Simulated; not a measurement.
# Na (Fm-3m): seeking the equilibrium cell

Where does the pressure of Na (Fm-3m) vanish?

This is Na in the fcc structure; at room conditions it is bcc.

Program: an electronic-structure code. Level of theory: DFT r²SCAN, scalar-relativistic, plane waves, PAW. These are calculated values, not measurements.

## (1) The starting structure

The structure is cubic, space group Fm-3m (No. 225). The conventional cell has a = 5.170 Å, b = 5.170 Å, c = 5.170 Å, α = 90.00°, β = 90.00°, γ = 90.00°. Na (site symmetry m-3m) has 12 Na at 3.66 Å as nearest neighbours.

Structure file:

```
CELL_PARAMETERS angstrom
0.00000 2.58496 2.58496
2.58496 0.00000 2.58496
2.58496 2.58496 0.00000
ATOMIC_POSITIONS crystal
Na 0.00000 0.00000 0.00000
```

## (2) First run, at the start cell

The input, input.yaml:

```yaml
crystal:
  lattice:
    - [0.0, 2.58496236, 2.58496236]
    - [2.58496236, 0.0, 2.58496236]
    - [2.58496236, 2.58496236, 0.0]
  atoms:
    - { symbol: Na, position: [0.0, 0.0, 0.0] }
basis:
  ecutwfc: 420
  ecutrho_ratio: 4
kpoints:
  mp_grid: { grid: [6, 6, 6] }
hamiltonian:
  xc: pbe
scf:
  occupations: { method: gaussian, width: 0.05 }
output:
  forces: true
  stress: true
  eigenvalues: true
```

Run with:

```bash
dft run input.yaml --threads 1 --pin off --max-ram 2560MiB --backend cpu --events-out ev --progress --plain --runs-dir out
```

Output, shortened:

```text
Warning: RAYON_NUM_THREADS=1 ignored (pool sized by the plan → 1); use --threads N
[...]
Pseudopotentials: kind: paw
Pseudopotential: Na, paw, valence charge 9, recommended cutoff 420 eV (normal), Na.paw
Functional definition: PBE
[...]
Crystal: 1 atoms, lattice volume = 34.546 Å³
Basis set: ecut = 420 eV, 645 PW (Γ), exchange–correlation on 50×50×50 points (8 copies of the dense FFT grid, shifted against one another)
Bands: 9, of which v1, the nominal top of the filled ones, is band 5 counted from 1 (4 counted from 0)
Symmetry: 48 space group operations
Space group: Fm-3m (ITA 225), of the structure as read, at distance tolerance 3.3e-5 Å
k-points: 16 of 216
[...]
SCF iter   1: F=—  HF=-1486.399101 eV  |F-HF|=—  |Δ(HF+E_count)|=         —  Δρ=4.56e-4  dr2=3.18e-5  ethr=1.77e-3  ⟨swp⟩=5.4  Hψ=933  notcnv=0
[...]
SCF iter   6: F=-1486.399021 eV  HF=-1486.399021 eV  |F-HF|=1.36e-12  |Δ(HF+E_count)|=   1.65e-9  Δρ=1.18e-7  dr2=2.14e-12  ethr=2.27e-11  ⟨swp⟩=2.8  Hψ=503  notcnv=0
[...]
SCF converged after 6 iterations
Free energy (F): -1486.399021 eV
[...]
E sigma→0 (E₀):  -1486.397894 eV
Entropy (-TS):   -0.002254 eV (-2.254 meV/atom)
Fermi energy:    1.791748 eV
[...]
--- Forces (eV/Å), atoms counted from 1 ---
  atom   1  Na     0.00000000     0.00000000    -0.00000000
[...]
--- Stress (GPa, compression-positive) ---
        0.652668       0.000000      -0.000000
       -0.000000       0.652668       0.000000
        0.000000       0.000000       0.652668
  P = ⅓ Tr σ = 0.6527 GPa (6.527 kbar)
--- Band table (eV; the first three rows and the last of 16) ---
  k-point 0: bands = ["-50.8919", "-22.7930", "-22.7930", "-22.7930", "-1.3731", "13.5802", "13.5802", "13.5802", "14.7335"]
[...]
```

It took 0.99 s on 1 thread of Intel Xeon at 2.50GHz (Skylake/Cascade Lake), shared host; peak memory 0.27 GiB.

Result: volume 34.546 Å³/atom, pressure 0.65 GPa, no gap.

## (3) Volume adjusted, run 2

input.yaml, as its differences from that of step 2:

```diff
@@ -2,5 +2,5 @@
   lattice:
-    - [0.0, 2.58496236, 2.58496236]
-    - [2.58496236, 0.0, 2.58496236]
-    - [2.58496236, 2.58496236, 0.0]
+    - [0.0, 2.5887060944, 2.5887060944]
+    - [2.5887060944, 0.0, 2.5887060944]
+    - [2.5887060944, 2.5887060944, 0.0]
   atoms:
```

Run with:

```bash
dft run input.yaml --threads 1 --pin off --max-ram 2560MiB --backend cpu --events-out ev --progress --plain --runs-dir out
```

Output, shortened:

```text
Warning: RAYON_NUM_THREADS=1 ignored (pool sized by the plan → 1); use --threads N
[...]
[... 3 set-up lines as earlier in the session ...]
[...]
Crystal: 1 atoms, lattice volume = 34.696 Å³
Basis set: ecut = 420 eV, 645 PW (Γ), exchange–correlation on 50×50×50 points (8 copies of the dense FFT grid, shifted against one another)
Bands: 9, of which v1, the nominal top of the filled ones, is band 5 counted from 1 (4 counted from 0)
[... 2 set-up lines as earlier in the session ...]
k-points: 16 of 216
[...]
SCF iter   1: F=—  HF=-1486.399690 eV  |F-HF|=—  |Δ(HF+E_count)|=         —  Δρ=4.60e-4  dr2=3.26e-5  ethr=1.77e-3  ⟨swp⟩=5.4  Hψ=929  notcnv=0
[...]
SCF iter   6: F=-1486.399612 eV  HF=-1486.399612 eV  |F-HF|=2.50e-12  |Δ(HF+E_count)|=   1.81e-9  Δρ=1.42e-7  dr2=3.04e-12  ethr=2.49e-11  ⟨swp⟩=2.8  Hψ=503  notcnv=0
[...]
SCF converged after 6 iterations
Free energy (F): -1486.399612 eV
[...]
E sigma→0 (E₀):  -1486.398485 eV
Entropy (-TS):   -0.002254 eV (-2.254 meV/atom)
Fermi energy:    1.772366 eV
[...]
--- Forces (eV/Å), atoms counted from 1 ---
  atom   1  Na     0.00000000     0.00000000     0.00000000
[...]
--- Stress (GPa, compression-positive) ---
        0.609517       0.000000      -0.000000
       -0.000000       0.609517       0.000000
       -0.000000       0.000000       0.609517
  P = ⅓ Tr σ = 0.6095 GPa (6.095 kbar)
--- Band table (eV; the first three rows and the last of 16) ---
  k-point 0: bands = ["-50.9146", "-22.8159", "-22.8159", "-22.8159", "-1.3836", "13.5331", "13.5331", "13.5331", "14.6829"]
[...]
```

Run time: 1.1 s. Hardware: 1 thread of Intel Xeon at 2.50GHz (Skylake/Cascade Lake), shared host; peak memory 0.27 GiB.

This gives: volume 34.696 Å³/atom, pressure 0.61 GPa, metallic.

## (4) Volume adjusted, run 3

input.yaml, as its differences from that of step 3:

```diff
@@ -2,5 +2,5 @@
   lattice:
-    - [0.0, 2.5887060944, 2.5887060944]
-    - [2.5887060944, 0.0, 2.5887060944]
-    - [2.5887060944, 2.5887060944, 0.0]
+    - [0.0, 2.6521141601, 2.6521141601]
+    - [2.6521141601, 0.0, 2.6521141601]
+    - [2.6521141601, 2.6521141601, 0.0]
   atoms:
```

Run with:

```bash
dft run input.yaml --threads 1 --pin off --max-ram 2560MiB --backend cpu --events-out ev --progress --plain --runs-dir out
```

Output, shortened:

```text
Warning: RAYON_NUM_THREADS=1 ignored (pool sized by the plan → 1); use --threads N
[...]
[... 3 set-up lines as earlier in the session ...]
[...]
Crystal: 1 atoms, lattice volume = 37.308 Å³
Basis set: ecut = 420 eV, 725 PW (Γ), exchange–correlation on 54×54×54 points (8 copies of the dense FFT grid, shifted against one another)
Bands: 9, of which v1, the nominal top of the filled ones, is band 5 counted from 1 (4 counted from 0)
[... 2 set-up lines as earlier in the session ...]
k-points: 16 of 216
[...]
SCF iter   1: F=—  HF=-1486.404223 eV  |F-HF|=—  |Δ(HF+E_count)|=         —  Δρ=4.59e-4  dr2=3.51e-5  ethr=1.77e-3  ⟨swp⟩=5.3  Hψ=927  notcnv=0
[...]
SCF iter   6: F=-1486.404134 eV  HF=-1486.404134 eV  |F-HF|=1.93e-11  |Δ(HF+E_count)|=   1.30e-9  Δρ=3.09e-7  dr2=1.37e-11  ethr=1.75e-11  ⟨swp⟩=2.8  Hψ=505  notcnv=0
[...]
SCF converged after 6 iterations
Free energy (F): -1486.404134 eV
[...]
E sigma→0 (E₀):  -1486.403007 eV
Entropy (-TS):   -0.002254 eV (-2.254 meV/atom)
Fermi energy:    1.461660 eV
[...]
--- Forces (eV/Å), atoms counted from 1 ---
  atom   1  Na     0.00000000     0.00000000    -0.00000000
[...]
--- Stress (GPa, compression-positive) ---
       -0.020513       0.000000       0.000000
       -0.000000      -0.020513       0.000000
        0.000000      -0.000000      -0.020513
  P = ⅓ Tr σ = -0.0205 GPa (-0.205 kbar)
--- Band table (eV; the first three rows and the last of 16) ---
  k-point 0: bands = ["-51.2846", "-23.1894", "-23.1894", "-23.1894", "-1.5497", "12.7667", "12.7667", "12.7667", "13.8604"]
[...]
```

Run time: 1.2 s. Hardware: 1 thread of Intel Xeon at 2.50GHz (Skylake/Cascade Lake), shared host; peak memory 0.28 GiB.

In short: volume 37.308 Å³/atom, pressure -0.02 GPa, a metal on this mesh.

## (5) Another level, run 4

input.yaml, as its differences from that of step 4:

```diff
@@ -8,8 +8,8 @@
 basis:
-  ecutwfc: 420
+  ecutwfc: 500
   ecutrho_ratio: 4
 kpoints:
-  mp_grid: { grid: [6, 6, 6] }
+  mp_grid: { grid: [14, 14, 14] }
 hamiltonian:
-  xc: pbe
+  xc: r2scan
 scf:
```

Run with:

```bash
dft run input.yaml --threads 1 --pin off --max-ram 2560MiB --backend cpu --events-out ev --progress --plain --runs-dir out
```

Output, shortened:

```text
Warning: RAYON_NUM_THREADS=1 ignored (pool sized by the plan → 1); use --threads N
[...]
[... 1 set-up line as earlier in the session ...]
Pseudopotential: Na, paw, valence charge 9, recommended cutoff 500 eV (meta_gga), Na.paw
Functional definition: r2SCAN
[...]
Crystal: 1 atoms, lattice volume = 37.308 Å³
Basis set: ecut = 500 eV, 941 PW (Γ), exchange–correlation on 120×120×120 points (64 copies of the dense FFT grid, shifted against one another)
Bands: 9, of which v1, the nominal top of the filled ones, is band 5 counted from 1 (4 counted from 0)
[... 2 set-up lines as earlier in the session ...]
k-points: 104 of 2744
[...]
SCF iter   1: F=—  HF=-1488.621166 eV  |F-HF|=—  |Δ(HF+E_count)|=         —  Δρ=7.20e-3  dr2=8.56e-3  dr2_τ=1.21e-4  ethr=1.77e-3  ⟨swp⟩=5.6  Hψ=6287  notcnv=0
[...]
SCF iter   6: F=-1488.616419 eV  HF=-1488.616419 eV  |F-HF|=3.84e-11  |Δ(HF+E_count)|=   4.14e-9  Δρ=2.79e-7  dr2=2.52e-11  dr2_τ=1.15e-12  ethr=2.10e-11  ⟨swp⟩=3.7  Hψ=3308  notcnv=0
the search or the solves at the SCF's close seem to have found levels that the self-consistency loop had missed (the run counts 1). By its estimate they hold under 1e-12 electrons; where the run keeps them, the occupations were computed again with them
[...]
SCF converged after 6 iterations
Free energy (F): -1488.616419 eV
[...]
E sigma→0 (E₀):  -1488.616225 eV
Entropy (-TS):   -0.000388 eV (-0.388 meV/atom)
Fermi energy:    1.721026 eV
[...]
--- Forces (eV/Å), atoms counted from 1 ---
  atom   1  Na    -0.00000000    -0.00000000     0.00000000
[...]
--- Stress (GPa, compression-positive) ---
        0.082767      -0.000000      -0.000000
       -0.000000       0.082767       0.000000
       -0.000000      -0.000000       0.082767
  P = ⅓ Tr σ = 0.0828 GPa (0.828 kbar)
--- Band table (eV; the first three rows and the last of 104) ---
  k-point 0: bands = ["-53.7848", "-24.1788", "-24.1788", "-24.1788", "-1.7540", "13.6284", "13.6284", "13.6284", "14.7663"]
[...]
```

Run time: 10 s. Hardware: 1 thread of Intel Xeon at 2.50GHz (Skylake/Cascade Lake), shared host; peak memory 0.44 GiB.

Read off: volume 37.308 Å³/atom, pressure 0.08 GPa, a metal on this mesh.

## (6) A new volume, run 5

input.yaml, as its differences from that of step 5:

```diff
@@ -2,5 +2,5 @@
   lattice:
-    - [0.0, 2.6521141601, 2.6521141601]
-    - [2.6521141601, 0.0, 2.6521141601]
-    - [2.6521141601, 2.6521141601, 0.0]
+    - [0.0, 2.6556456079, 2.6556456079]
+    - [2.6556456079, 0.0, 2.6556456079]
+    - [2.6556456079, 2.6556456079, 0.0]
   atoms:
```

Run with:

```bash
dft run input.yaml --threads 1 --pin off --max-ram 2560MiB --backend cpu --events-out ev --progress --plain --runs-dir out
```

Output, shortened:

```text
Warning: RAYON_NUM_THREADS=1 ignored (pool sized by the plan → 1); use --threads N
[...]
[... 3 set-up lines as earlier in the session ...]
[...]
Crystal: 1 atoms, lattice volume = 37.458 Å³
Basis set: ecut = 500 eV, 941 PW (Γ), exchange–correlation on 120×120×120 points (64 copies of the dense FFT grid, shifted against one another)
Bands: 9, of which v1, the nominal top of the filled ones, is band 5 counted from 1 (4 counted from 0)
[... 2 set-up lines as earlier in the session ...]
k-points: 104 of 2744
[...]
SCF iter   1: F=—  HF=-1488.621272 eV  |F-HF|=—  |Δ(HF+E_count)|=         —  Δρ=7.19e-3  dr2=8.57e-3  dr2_τ=1.20e-4  ethr=1.77e-3  ⟨swp⟩=5.6  Hψ=6271  notcnv=0
[...]
SCF iter   6: F=-1488.616481 eV  HF=-1488.616481 eV  |F-HF|=3.59e-11  |Δ(HF+E_count)|=   4.15e-9  Δρ=2.70e-7  dr2=2.41e-11  dr2_τ=1.23e-12  ethr=2.09e-11  ⟨swp⟩=3.7  Hψ=3307  notcnv=0
the search or the solves at the SCF's close seem to have found levels that the self-consistency loop had missed (the run counts 1). By its estimate they hold under 1e-12 electrons; where the run keeps them, the occupations were computed again with them
[...]
SCF converged after 6 iterations
Free energy (F): -1488.616481 eV
[...]
E sigma→0 (E₀):  -1488.616287 eV
Entropy (-TS):   -0.000389 eV (-0.389 meV/atom)
Fermi energy:    1.704161 eV
[...]
--- Forces (eV/Å), atoms counted from 1 ---
  atom   1  Na     0.00000000     0.00000000    -0.00000000
[...]
--- Stress (GPa, compression-positive) ---
        0.051234      -0.000000      -0.000000
        0.000000       0.051234       0.000000
       -0.000000       0.000000       0.051234
  P = ⅓ Tr σ = 0.0512 GPa (0.512 kbar)
--- Band table (eV; the first three rows and the last of 104) ---
  k-point 0: bands = ["-53.8048", "-24.1990", "-24.1990", "-24.1990", "-1.7622", "13.5866", "13.5866", "13.5866", "14.7223"]
[...]
```

Run time: 9.2 s. Hardware: 1 thread of Intel Xeon at 2.50GHz (Skylake/Cascade Lake), shared host; peak memory 0.43 GiB.

This gives: volume 37.458 Å³/atom, pressure 0.05 GPa, no gap.

## (7) Next volume, run 6

input.yaml, as its differences from that of step 6:

```diff
@@ -2,5 +2,5 @@
   lattice:
-    - [0.0, 2.6556456079, 2.6556456079]
-    - [2.6556456079, 0.0, 2.6556456079]
-    - [2.6556456079, 2.6556456079, 0.0]
+    - [0.0, 2.6615324918, 2.6615324918]
+    - [2.6615324918, 0.0, 2.6615324918]
+    - [2.6615324918, 2.6615324918, 0.0]
   atoms:
```

Run with:

```bash
dft run input.yaml --threads 1 --pin off --max-ram 2560MiB --backend cpu --events-out ev --progress --plain --runs-dir out
```

Output, shortened:

```text
Warning: RAYON_NUM_THREADS=1 ignored (pool sized by the plan → 1); use --threads N
[...]
[... 3 set-up lines as earlier in the session ...]
[...]
Crystal: 1 atoms, lattice volume = 37.707 Å³
Basis set: ecut = 500 eV, 941 PW (Γ), exchange–correlation on 120×120×120 points (64 copies of the dense FFT grid, shifted against one another)
Bands: 9, of which v1, the nominal top of the filled ones, is band 5 counted from 1 (4 counted from 0)
[... 1 set-up line as earlier in the session ...]
Space group: Fm-3m (ITA 225), of the structure as read, at distance tolerance 3.4e-5 Å
k-points: 104 of 2744
[...]
SCF iter   1: F=—  HF=-1488.621379 eV  |F-HF|=—  |Δ(HF+E_count)|=         —  Δρ=7.17e-3  dr2=8.58e-3  dr2_τ=1.20e-4  ethr=1.77e-3  ⟨swp⟩=5.6  Hψ=6272  notcnv=0
[...]
SCF iter   6: F=-1488.616521 eV  HF=-1488.616521 eV  |F-HF|=3.84e-11  |Δ(HF+E_count)|=   4.56e-9  Δρ=2.82e-7  dr2=2.67e-11  dr2_τ=1.51e-12  ethr=2.37e-11  ⟨swp⟩=2.7  Hψ=3208  notcnv=0
[...]
SCF converged after 6 iterations
Free energy (F): -1488.616521 eV
[...]
E sigma→0 (E₀):  -1488.616326 eV
Entropy (-TS):   -0.000390 eV (-0.390 meV/atom)
Fermi energy:    1.676258 eV
[...]
--- Forces (eV/Å), atoms counted from 1 ---
  atom   1  Na    -0.00000000     0.00000000     0.00000000
[...]
--- Stress (GPa, compression-positive) ---
       -0.000245      -0.000000      -0.000000
       -0.000000      -0.000245       0.000000
        0.000000       0.000000      -0.000245
  P = ⅓ Tr σ = -0.0002 GPa (-0.002 kbar)
--- Band table (eV; the first three rows and the last of 104) ---
  k-point 0: bands = ["-53.8381", "-24.2324", "-24.2324", "-24.2324", "-1.7759", "13.5173", "13.5173", "13.5173", "14.6493"]
[...]
```

It took 7.1 s on 1 thread of Intel Xeon at 2.50GHz (Skylake/Cascade Lake), shared host; peak memory 0.43 GiB.

Result: volume 37.707 Å³/atom, pressure 0.00 GPa, no gap.

## (8) The runs together

```csv
run,functional,volume (Å³/atom),pressure (GPa),energy from the first of its functional (meV/atom),k mesh
1,PBE,34.546,0.65,0.0,6×6×6
2,PBE,34.696,0.61,-0.6,6×6×6
3,PBE,37.308,-0.02,-5.1,6×6×6
4,r2SCAN,37.308,0.08,0.0,14×14×14
5,r2SCAN,37.458,0.05,-0.1,14×14×14
6,r2SCAN,37.707,0.00,-0.1,14×14×14
```

The functional changes along the chain: a cheaper one finds the volume first.

## (9) What came out

```
         quantity                                                                      value
           volume                                                             37.707 Å³/atom
         pressure                                                                   0.00 GPa
conventional cell  a = 5.323 Å, b = 5.323 Å, c = 5.323 Å, α = 90.00°, β = 90.00°, γ = 90.00°
  gap on the mesh                                                               none (metal)
```

The volume went from 34.55 to 37.71 Å³/atom (+9.2 %), where 0.00 GPa is left.
